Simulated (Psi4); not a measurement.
# C2H3AlF2 (SMILES C=[CH][Al]([F])[F]): HF/def2-SVP

What is the energy change on altering one bond length of C2H3AlF2 at HF/def2-SVP? 

The calculation is run with Psi4 1.11.

2 further runs of the same task are left out: 2 set aside as unsound or not needed. Runs told in other sessions of the task aren't counted.

## Step 1: The molecule

The species is C2H3AlF2 (8 atoms), meant as a singlet with charge 0. As SMILES, `C=[CH][Al]([F])[F]`. Geometry: relaxed at PBE0-D4/def2-TZVP.

Bond lengths: C1–C2 1.335 Å, C2–Al3 1.916 Å, Al3–F4 1.642 Å, Al3–F5 1.643 Å, C1–H6 1.087 Å, C1–H7 1.088 Å, C2–H8 1.089 Å. Angles: C1–C2–Al3 120.5°, C2–Al3–F4 122.8°, C2–Al3–F5 119.7°, F4–Al3–F5 117.5°, C1–C2–H8 117.7°, Al3–C2–H8 121.8°, C2–C1–H6 122.1°, C2–C1–H7 122.3°, H6–C1–H7 115.6°.

## Step 2: A single-point energy at HF/def2-SVP

c2h3alf2.xyz

```xyz
8
C2H3AlF2
C      0.445300     0.001300     1.323800
C     -0.228200    -0.569400     0.322600
Al    -0.280600     0.251400    -1.407900
F     -1.090500    -0.401900    -2.677800
F      0.509600     1.669800    -1.660300
H      0.981300     0.938700     1.198400
H      0.494600    -0.438800     2.317600
H     -0.739400    -1.508200     0.528100
```

c2h3alf2.py

```python
import psi4

psi4.set_memory('2200 MB')
psi4.set_num_threads(1)
psi4.set_output_file('output.dat', False)

with open('c2h3alf2.xyz') as f:
    atoms = ''.join(f.readlines()[2:])
m = psi4.geometry('0 1\n' + atoms + 'symmetry c1')

psi4.set_options({
    'basis': 'def2-SVP',
    'reference': 'rhf',
    'puream': True,
    'e_convergence': 1e-09,
    'd_convergence': 1e-08,
    'scf_type': 'pk',
})

e_tot, wfn = psi4.energy('hf', return_wfn=True)
psi4.oeprop(wfn, 'MAYER_INDICES', 'QUADRUPOLE', 'LOWDIN_CHARGES', title='HF')
print('E =', round(e_tot, 9))
```

Launch:

```bash
python c2h3alf2.py
```

output.dat:

```text
[...]
  Running in c1 symmetry.
[...]
  Nuclear repulsion =  202.225490550391129
[...]
  Multiplicity = 1
[...]
  Nalpha       = 23
  Nbeta        = 23
[...]
    Number of basis functions: 89
[...]
   @RHF iter   1:  -517.98458663915949   -1.38545e+00   6.31198e-03 ADIIS/DIIS
[...]
   @RHF iter  12:  -518.12080047373968    3.41061e-13   4.54378e-09 DIIS
[...]
    Orbital Energies [Eh]
    ---------------------
    Doubly Occupied:
       1A    -58.492368     2A    -26.249765     3A    -26.249710
       4A    -11.266772     5A    -11.232073     6A     -4.925299
       7A     -3.245350     8A     -3.244507     9A     -3.242072
      10A     -1.520246    11A     -1.511499    12A     -1.035062
      13A     -0.782139    14A     -0.694765    15A     -0.661170
      16A     -0.650751    17A     -0.634548    18A     -0.633267
      19A     -0.620698    20A     -0.611833    21A     -0.580193
      22A     -0.458190    23A     -0.400231
[...]
  @RHF Final Energy:  -518.12080047373968
   => Energetics <=
    Nuclear Repulsion Energy =            202.2254905503911289
    One-Electron Energy =               -1122.8075676959272187
    Two-Electron Energy =                 402.4612766717964405
    Total Energy =                       -518.1208004737396777
[...]
 Multipole Moments:
 ------------------------------------------------------------------------------------
     Multipole            Electronic (a.u.)      Nuclear  (a.u.)        Total (a.u.)
 ------------------------------------------------------------------------------------
 L = 1.  Multiply by 2.5417464519 to convert [e a0] to [Debye]
 Dipole X            :         -1.3985370            1.4983895            0.0998525
 Dipole Y            :          2.0459997           -2.3740520           -0.3280523
 Dipole Z            :         -8.2509840            9.1874944            0.9365103
 Magnitude           :                                                    0.9973166
 L = 2.  Multiply by 1.3450342976 to convert [e a0^2] to [Debye ang]
 Quadrupole XX       :        -83.1349450           58.2710303          -24.8639147
 Quadrupole XY       :        -55.2471431           52.8222674           -2.4248757
[...]
```

Standard output:

```text
E = -518.120800474
```

Run time: 3.3 s. Hardware: 1 thread of AMD EPYC 7R43 (Zen 3), shared host; peak memory 0.29 GiB.

## Step 3: The distorted shape at the same level

c2h3alf2.xyz

```xyz
8
C2H3AlF2
C      0.177309    -0.467385     1.386498
C     -0.496191    -1.038085     0.385298
Al    -0.548591    -0.217285    -1.345202
F     -1.358491    -0.870585    -2.615102
F      0.241609     1.201115    -1.597602
H      0.981300     0.938700     1.198400
H      0.226609    -0.907485     2.380298
H     -1.007391    -1.976885     0.590798
```

run.py

```python
import psi4

psi4.set_memory('2200 MB')
psi4.set_num_threads(1)
psi4.set_output_file('c2h3alf2.out', False)

with open('c2h3alf2.xyz') as f:
    atoms = ''.join(f.readlines()[2:])
geom = psi4.geometry('0 1\n' + atoms + 'symmetry c1')

psi4.set_options({
    'puream': True,
    'e_convergence': 1e-09,
    'd_convergence': 1e-08,
    'scf_type': 'pk',
})

E, wfn = psi4.energy('scf/def2-SVP', return_wfn=True)
psi4.oeprop(wfn, 'MULLIKEN_CHARGES', 'MAYER_INDICES', 'QUADRUPOLE')
print(f'total energy {E:.8f} hartree = {E * 27.211386:.5f} eV')
```

Launch:

```bash
python run.py
```

c2h3alf2.out:

```text
[...]
  Running in c1 symmetry.
[...]
  Nuclear repulsion =  200.738402300069311
[...]
  Multiplicity = 1
[...]
  Nalpha       = 23
  Nbeta        = 23
[...]
    Number of basis functions: 89
[...]
   @RHF iter   1:  -517.88772609690807   -1.53031e+00   6.40355e-03 DIIS/ADIIS
[...]
   @RHF iter  12:  -518.03311423617072   -3.75167e-12   7.07517e-09 DIIS
[...]
    Orbital Energies [Eh]
    ---------------------
    Doubly Occupied:
       1A    -58.496485     2A    -26.251942     3A    -26.248836
       4A    -11.312987     5A    -11.239919     6A     -4.928947
       7A     -3.249105     8A     -3.248155     9A     -3.245862
      10A     -1.521103    11A     -1.511817    12A     -1.031793
      13A     -0.758130    14A     -0.692767    15A     -0.661602
      16A     -0.644639    17A     -0.636084    18A     -0.635238
      19A     -0.621061    20A     -0.611606    21A     -0.524810
      22A     -0.426633    23A     -0.407865
[...]
  @RHF Final Energy:  -518.03311423617072
   => Energetics <=
    Nuclear Repulsion Energy =            200.7384023000693105
    One-Electron Energy =               -1119.7282605835318918
    Two-Electron Energy =                 400.9567440472918634
    Total Energy =                       -518.0331142361707180
[...]
 Multipole Moments:
 ------------------------------------------------------------------------------------
     Multipole            Electronic (a.u.)      Nuclear  (a.u.)        Total (a.u.)
 ------------------------------------------------------------------------------------
 L = 1.  Multiply by 2.5417464519 to convert [e a0] to [Debye]
 Dipole X            :         -1.7593927            1.7496279           -0.0097648
 Dipole Y            :          1.4512983           -1.9346653           -0.4833670
 Dipole Z            :         -8.2359591            9.1287157            0.8927566
 Magnitude           :                                                    1.0152603
 L = 2.  Multiply by 1.3450342976 to convert [e a0^2] to [Debye ang]
 Quadrupole XX       :        -86.0984828           60.7023739          -25.3961089
 Quadrupole XY       :        -58.1878803           55.8408054           -2.3470748
[...]
  Mulliken Charges: (a.u.)
   Center  Symbol    Alpha    Beta     Spin     Total
       1     C     3.05137  3.05137  0.00000 -0.10275
       2     C     3.23801  3.23801  0.00000 -0.47603
       3    AL     5.79737  5.79737  0.00000  1.40527
       4     F     4.76814  4.76814  0.00000 -0.53629
       5     F     4.76847  4.76847  0.00000 -0.53694
       6     H     0.45970  0.45970  0.00000  0.08060
       7     H     0.45794  0.45794  0.00000  0.08411
       8     H     0.45899  0.45899  0.00000  0.08203
   Total alpha = 23.00000, Total beta = 23.00000, Total charge =  0.00000
[...]
```

Standard output:

```text
total energy -518.03311424 hartree = -14096.39903 eV
```

Run time: 3.6 s. Hardware: 1 thread of AMD EPYC 7R43 (Zen 3), shared host; peak memory 0.3 GiB.

## Step 4: What came out

At HF/def2-SVP:

| quantity | value |
| --- | --- |
| first shape: total energy | -518.12080 Eh |
| first shape: dipole moment | 2.53 D |
| first shape: HOMO energy | -10.89 eV |
| first shape: LUMO energy | 2.09 eV |
| first shape: HOMO–LUMO gap | 12.98 eV |
| distorted shape: total energy | -518.03311 Eh |
| distorted shape: dipole moment | 2.58 D |
| distorted shape: HOMO energy | -11.10 eV |
| distorted shape: LUMO energy | 2.04 eV |
| distorted shape: HOMO–LUMO gap | 13.14 eV |
| energy change with the C1–H6 bond stretched from 1.087 to 1.631 Å | 2.386 eV |

What this shows: With the C1–H6 bond stretched from 1.087 to 1.631 Å the energy rises by 2.39 eV (55 kcal/mol). The first shape isn't relaxed at this level, so the change isn't measured from a minimum. Mulliken charges (distorted shape) run from -0.54 on F5 to +1.41 on Al3; they depend strongly on the basis.
